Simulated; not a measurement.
**UCCSD/def2-SVPD run of CF3 (SMILES F[C](F)F)**

What is the electronic atomisation energy of CF3 at UCCSD/def2-SVPD? 

The results are computed with an electronic-structure code.

32 further runs of the same task are left out: 32 set aside as unsound or not needed.

### Step 1. The structure to begin with

The species is CF3 (4 atoms), meant as a doublet with charge 0. As SMILES, `F[C](F)F`. The shape is that of a PBE0-D4/def2-TZVP optimisation.

Bond lengths: F1–C2 1.313 Å, C2–F3 1.313 Å, C2–F4 1.313 Å. Angles: F1–C2–F3 111.4°, F1–C2–F4 111.4°, F3–C2–F4 111.4°.

### Step 2. A single-point energy at UCCSD/def2-SVPD

The input, job.yaml:

```yaml
crystal:
  periodic: [false, false, false]
  atoms:
    - {symbol: F, position_ang: [-1.227500, 0.024900, 0.265400]}
    - {symbol: C, position_ang: [-0.039500, -0.059500, -0.286700]}
    - {symbol: F, position_ang: [0.658900, -1.044900, 0.227300]}
    - {symbol: F, position_ang: [0.608100, 1.079500, -0.205900]}
basis:
  gaussian: {orbitals: def2-SVPD}
magnetization: {spin_polarized: true, initial_magnetization: 1}
scf: {omitted_lower_state_checks: [cluster_reference, increment]}
accuracy: high
correlation: {method: ccsd, frozen_orbitals: {C: 1, F: 1}}
```

Launch:

```
$ dft run job.yaml --threads 1 --pin off --max-ram 3480MiB --events-out events.jsonl --progress --plain --runs-dir runs
```

Log:

```text
Warning: RAYON_NUM_THREADS=1 ignored (pool sized by the plan → 1); use --threads N
[... 12 lines left out ...]
4 core orbitals not correlated: weight in the atoms' cores, before any rotation towards them, 1.000 or more for the frozen orbitals, at most 0.000 for the correlated occupied ones
[... 22 lines left out ...]
Total energy: -9158.72443215 eV, -336.5769148751 hartree
Checks for a lower state left out: cluster_reference, increment
```

It took 47 s on 1 thread of Arm Neoverse V1, shared host; peak memory 1.1 GiB.

### Step 3. The C atom

The input, job.yaml:

```yaml
crystal:
  periodic: [false, false, false]
  atoms:
    - symbol: C
      position_ang: [0.000000, 0.000000, 0.000000]
basis:
  gaussian: {orbitals: def2-SVPD}
magnetization: {spin_polarized: true, initial_magnetization: 2}
correlation: {method: ccsd, frozen_orbitals: {C: 1}}
accuracy: high
scf: {omitted_lower_state_checks: [cluster_reference, increment]}
```

Run the same way, it converges to -37.72066 Eh (log not shown).

### Step 4. The F atom

The input, run.yaml:

```yaml
crystal:
  periodic: [false, false, false]
  atoms:
    - {symbol: F, position_ang: [0.000000, 0.000000, 0.000000]}
basis:
  gaussian: {orbitals: def2-SVPD}
magnetization: {spin_polarized: true, initial_magnetization: 1}
total_charge: 0
correlation: {method: ccsd, frozen_orbitals: {F: 1}}
accuracy: high
scf: {omitted_lower_state_checks: [cluster_reference, increment]}
```

Run the same way, it converges to -99.44764 Eh (log not shown).

### Step 5. Outcome

At UCCSD/def2-SVPD, 4 core orbitals frozen:

| quantity | value |
| --- | --- |
| molecule: total energy | -336.57691 Eh |
| molecule: correlation energy (4 core orbitals frozen) | -696.7 mEh |
| molecule: ⟨S²⟩ of the reference determinant | 0.754 |
| molecule: T1 diagnostic | 0.016 |
| C atom: total energy | -37.72066 Eh |
| C atom: correlation energy (1 core orbital frozen) | -74.4 mEh |
| C atom: ⟨S²⟩ of the reference determinant | 2.010 |
| C atom: T1 diagnostic | 0.008 |
| F atom: total energy | -99.44764 Eh |
| F atom: correlation energy (1 core orbital frozen) | -158.0 mEh |
| F atom: ⟨S²⟩ of the reference determinant | 0.754 |
| F atom: T1 diagnostic | 0.010 |
| electronic atomisation energy | 13.968 eV |

**Reading.** Taking the molecule apart into free atoms costs 13.97 eV (322 kcal/mol), before zero-point energy and without spin-orbit coupling.
